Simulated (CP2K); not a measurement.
# PM6 run of C7H8OSi (SMILES C1=C[C@H]2C=C[Si@H](C=C2)O1)

Aim: the energy change on altering one bond length of C7H8OSi at PM6, from 2 runs. Input form: an ASE script.

The results are computed with CP2K 2026.2.

4 further runs of the same task are left out: 1 that didn't finish, 3 set aside as unsound or not needed.

## Step 1: The system as given

C7H8OSi has 17 atoms, charge 0, and is taken as a singlet. SMILES: `C1=C[C@H]2C=C[Si@H](C=C2)O1`. Geometry: relaxed at GFN2-xTB.

Some bond lengths: C1–C2 1.327 Å, C2–C3 1.520 Å, C3–C4 1.510 Å, C4–C5 1.328 Å, C5–Si6 1.881 Å, Si6–C7 1.881 Å, C3–C8 1.510 Å, C7–C8 1.328 Å, C1–O9 1.347 Å, Si6–O9 1.655 Å, C1–H10 1.085 Å, C2–H11 1.079 Å, C3–H12 1.093 Å, C4–H13 1.084 Å, C5–H14 1.080 Å, Si6–H15 1.447 Å. Some angles: C1–C2–C3 126.8°, C2–C1–O9 127.9°, C2–C3–C4 108.9°, C2–C3–C8 108.9°, C4–C3–C8 113.4°, C3–C4–C5 122.1°, C4–C5–Si6 113.5°, C5–Si6–C7 99.1°, C5–Si6–O9 105.1°, C7–Si6–O9 105.1°.

## Step 2: Energy and gradient at PM6

The input, molecule.xyz:

```xyz
17

C     -0.712480    -1.787710     0.000000
C     -1.463190    -0.692980     0.000000
C     -0.974110     0.746540     0.000000
C     -0.182880     0.993460     1.262520
C      1.043590     0.513140     1.431360
Si     1.636060    -0.553320     0.000000
C      1.043590     0.513140    -1.431360
C     -0.182880     0.993460    -1.262520
O      0.632490    -1.869280     0.000000
H     -1.174010    -2.769640     0.000000
H     -2.533590    -0.830010     0.000000
H     -1.852770     1.397450     0.000000
H     -0.688340     1.569390     2.028920
H      1.581610     0.700160     2.348370
H      2.933610    -1.193370     0.000000
H      1.581610     0.700160    -2.348370
H     -0.688340     1.569390    -2.028920
```

The input, run.py:

```python
import numpy as np
from ase.io import read
from ase.calculators.cp2k import CP2K

atoms = read("molecule.xyz")
atoms.set_cell([17.5, 16.3, 16.7])
atoms.center()
template = """
&FORCE_EVAL
  METHOD Quickstep
  &DFT
    &QS
      METHOD PM6
      EPS_DEFAULT 1.0E-10
      &SE
        &COULOMB
          CUTOFF [angstrom] 50
          RC_RANGE [angstrom] 0
        &END COULOMB
        &EXCHANGE
          CUTOFF [angstrom] 50
          RC_RANGE [angstrom] 0
        &END EXCHANGE
      &END SE
    &END QS
    &POISSON
      PERIODIC NONE
      POISSON_SOLVER ANALYTIC
    &END POISSON
    &SCF
      SCF_GUESS ATOMIC
      EPS_SCF 1.0E-07
      MAX_SCF 100
      ADDED_MOS 8
      &DIAGONALIZATION
        ALGORITHM STANDARD
      &END DIAGONALIZATION
      &MIXING
        METHOD DIRECT_P_MIXING
        ALPHA 0.4
      &END MIXING
    &END SCF
    &PRINT
      &MOMENTS
        PERIODIC F
        REFERENCE COM
        MAX_MOMENT 1
      &END MOMENTS
      &MO ON
        ENERGIES T
        OCCUPATION_NUMBERS T
        NDIGITS 6
        &EACH
          QS_SCF 0
        &END EACH
        ADD_LAST NUMERIC
      &END MO
      &HIRSHFELD OFF
      &END HIRSHFELD
    &END PRINT
  &END DFT
  &SUBSYS
  &END SUBSYS
&END FORCE_EVAL
"""
calc = CP2K(command="cp2k.psmp -s", label="molecule", inp=template, basis_set=None, basis_set_file=None, potential_file=None, pseudo_potential=None, xc=None, cutoff=None, max_scf=None, charge=None, uks=False,
            force_eval_method=None, print_level="LOW", poisson_solver=None, stress_tensor=False)
atoms.calc = calc
e = atoms.get_potential_energy()
f = atoms.get_forces()
print(f"energy = {e:.6f} eV")
print("forces (eV/angstrom):")
for s, v in zip(atoms.get_chemical_symbols(), f):
    print(f"{s:2s} {v[0]:10.5f} {v[1]:10.5f} {v[2]:10.5f}")
```

Launch:

```sh
$ OMP_NUM_THREADS=1 python run.py
```

What it wrote:

```text
energy = -1329.821861 eV
forces (eV/angstrom):
C    -0.37356   -1.28202    0.00000
C    -0.40872    1.20251    0.00000
C    -0.46287   -0.64226    0.00000
C    -0.25711    0.20359    0.05718
C     0.98455   -0.68601   -0.11509
Si    0.34553    1.99124    0.00000
C     0.98455   -0.68601    0.11509
C    -0.25711    0.20359   -0.05718
O    -0.40088   -0.83105   -0.00000
H     0.23497   -0.48505   -0.00000
H    -0.34607    0.19802   -0.00000
H    -0.54899    0.47169   -0.00000
H    -0.16007    0.13932    0.06720
H     0.32987   -0.03744    0.16615
H     0.16609    0.13801   -0.00000
H     0.32987   -0.03744   -0.16615
H    -0.16007    0.13932   -0.06720
```

molecule.out:

```text
CP2K| version string:                                       CP2K version 2026.2
 CP2K| Input file name                                              molecule.inp

[... 19 lines left out ...]
 *** WARNING in qs_kind_types.F:2264 :: Information provided in the input ***
[... 5 lines left out ...]
 *** WARNING in qs_kind_types.F:2264 :: Information provided in the input ***
[... 81 lines left out ...]
  *** SCF run converged in    23 steps ***
[... 9 lines left out ...]
  Heat of formation [kcal/mol]:                               -14.95257951322068
[... 14 lines left out ...]
 SE_DIPOLE| Moment [a.u.]           0.49307569      -0.24811391      -0.00000000
[... 1 line left out ...]
 SE_DIPOLE| Derivative [a.u.]       0.00000000       0.00000000       0.00000000
[... 27 lines left out ...]
 -------------------------------------------------------------------------------
```

It took 1.5 s on 1 thread of Intel Xeon 6975P-C (Granite Rapids), shared host; peak memory 0.19 GiB.

## Step 3: The distorted shape

The input, molecule.xyz:

```xyz
17

C     -0.550958    -1.444064     0.000000
C     -1.301668    -0.349334     0.000000
C     -0.812588     1.090186     0.000000
C     -0.021358     1.337106     1.262520
C      1.205112     0.856786     1.431360
Si     1.797582    -0.209674     0.000000
C      1.205112     0.856786    -1.431360
C     -0.021358     1.337106    -1.262520
O      0.794012    -1.525634     0.000000
H     -1.174010    -2.769640     0.000000
H     -2.372068    -0.486364     0.000000
H     -1.691248     1.741096     0.000000
H     -0.526818     1.913036     2.028920
H      1.743132     1.043806     2.348370
H      3.095132    -0.849724     0.000000
H      1.743132     1.043806    -2.348370
H     -0.526818     1.913036    -2.028920
```

The input, calc.py:

```python
import numpy as np
from ase.io import read
from ase.calculators.cp2k import CP2K

atoms = read("molecule.xyz")
atoms.set_cell([17.5, 16.7, 16.7])
atoms.center()
cp2k_input = """
&FORCE_EVAL
   METHOD QS
   &DFT
      CHARGE 0
      MULTIPLICITY 1
      # Quickstep
      &QS
         METHOD PM6
         EPS_DEFAULT 1.0E-10
         &SE
            &COULOMB
               CUTOFF [angstrom] 50
               RC_RANGE [angstrom] 0
            &END COULOMB
            &EXCHANGE
               CUTOFF [angstrom] 50
               RC_RANGE [angstrom] 0
            &END EXCHANGE
         &END SE
      &END QS
      &POISSON
         PERIODIC NONE
         POISSON_SOLVER ANALYTIC
      &END POISSON
      # SCF settings
      &SCF
         SCF_GUESS ATOMIC
         EPS_SCF 1.0E-07
         MAX_SCF 100
         ADDED_MOS 8
         &DIAGONALIZATION
            ALGORITHM STANDARD
         &END DIAGONALIZATION
         &MIXING
            METHOD DIRECT_P_MIXING
            ALPHA 0.4
         &END MIXING
      &END SCF
      # extra output
      &PRINT
         &MOMENTS
            PERIODIC F
            REFERENCE COM
            MAX_MOMENT 1
         &END MOMENTS
         &MO ON
            ENERGIES T
            OCCUPATION_NUMBERS T
            NDIGITS 6
            &EACH
               QS_SCF 0
            &END EACH
            ADD_LAST NUMERIC
         &END MO
         &HIRSHFELD OFF
         &END HIRSHFELD
      &END PRINT
   &END DFT
   &SUBSYS
   &END SUBSYS
&END FORCE_EVAL
"""
calculator = CP2K(command="cp2k.psmp -s", label="molecule", inp=cp2k_input, basis_set=None, basis_set_file=None, potential_file=None, pseudo_potential=None, xc=None, cutoff=None, max_scf=None, charge=None, uks=False,
            force_eval_method=None, print_level="LOW", poisson_solver=None, stress_tensor=False)
atoms.calc = calculator
e = atoms.get_potential_energy()
f = atoms.get_forces()
print(f"energy = {e:.6f} eV")
print("forces (eV/angstrom):")
for s, v in zip(atoms.get_chemical_symbols(), f):
    print(f"{s:2s} {v[0]:10.5f} {v[1]:10.5f} {v[2]:10.5f}")
```

Launch:

```sh
$ OMP_NUM_THREADS=1 python calc.py
```

What it wrote:

```text
energy = -1328.574463 eV
forces (eV/angstrom):
C    -1.95648   -5.25669   -0.00000
C    -0.42464    0.21157   -0.00000
C    -0.42252   -0.65354   -0.00000
C    -0.26054    0.20898    0.04690
C     1.00237   -0.68509   -0.10761
Si    0.25706    1.94553    0.00000
C     1.00237   -0.68509    0.10761
C    -0.26054    0.20898   -0.04690
O    -1.22568   -1.20572    0.00000
H     2.64069    4.92396    0.00000
H    -0.30600    0.19591    0.00000
H    -0.54993    0.45808    0.00000
H    -0.15879    0.13617    0.06834
H     0.32743   -0.03914    0.16375
H     0.16656    0.13908   -0.00000
H     0.32743   -0.03914   -0.16375
H    -0.15879    0.13617   -0.06834
```

molecule.out:

```text
CP2K| version string:                                       CP2K version 2026.2
 CP2K| Input file name                                              molecule.inp

[... 19 lines left out ...]
 *** WARNING in qs_kind_types.F:2264 :: Information provided in the input ***
[... 5 lines left out ...]
 *** WARNING in qs_kind_types.F:2264 :: Information provided in the input ***
[... 82 lines left out ...]
  *** SCF run converged in    24 steps ***
[... 9 lines left out ...]
  Heat of formation [kcal/mol]:                                13.81310629886472
[... 14 lines left out ...]
 SE_DIPOLE| Moment [a.u.]           0.56092936      -0.03283390       0.00000000
[... 1 line left out ...]
 SE_DIPOLE| Derivative [a.u.]       0.00000000       0.00000000       0.00000000
[... 27 lines left out ...]
 -------------------------------------------------------------------------------
```

Run time: 1.5 s. Hardware: 1 thread of Intel Xeon 6975P-C (Granite Rapids), shared host; peak memory 0.18 GiB.

## Step 4: Outcome

Level: PM6.

| quantity | value |
| --- | --- |
| first shape: total energy | -48.87006 Eh |
| first shape: dipole moment | 1.40 D |
| first shape: HOMO energy | -9.34 eV |
| first shape: LUMO energy | -0.03 eV |
| first shape: HOMO–LUMO gap | 9.30 eV |
| first shape: heat of formation | -15.0 kcal/mol |
| distorted shape: total energy | -48.82422 Eh |
| distorted shape: dipole moment | 1.43 D |
| distorted shape: HOMO energy | -9.20 eV |
| distorted shape: LUMO energy | 0.03 eV |
| distorted shape: HOMO–LUMO gap | 9.23 eV |
| distorted shape: heat of formation | 13.8 kcal/mol |
| energy change with the C1–H10 bond stretched from 1.085 to 1.465 Å | 1.247 eV |

With the C1–H10 bond stretched from 1.085 to 1.465 Å the energy rises by 1.25 eV (120 kJ/mol). The first shape isn't relaxed at this level, so the change isn't measured from a minimum.
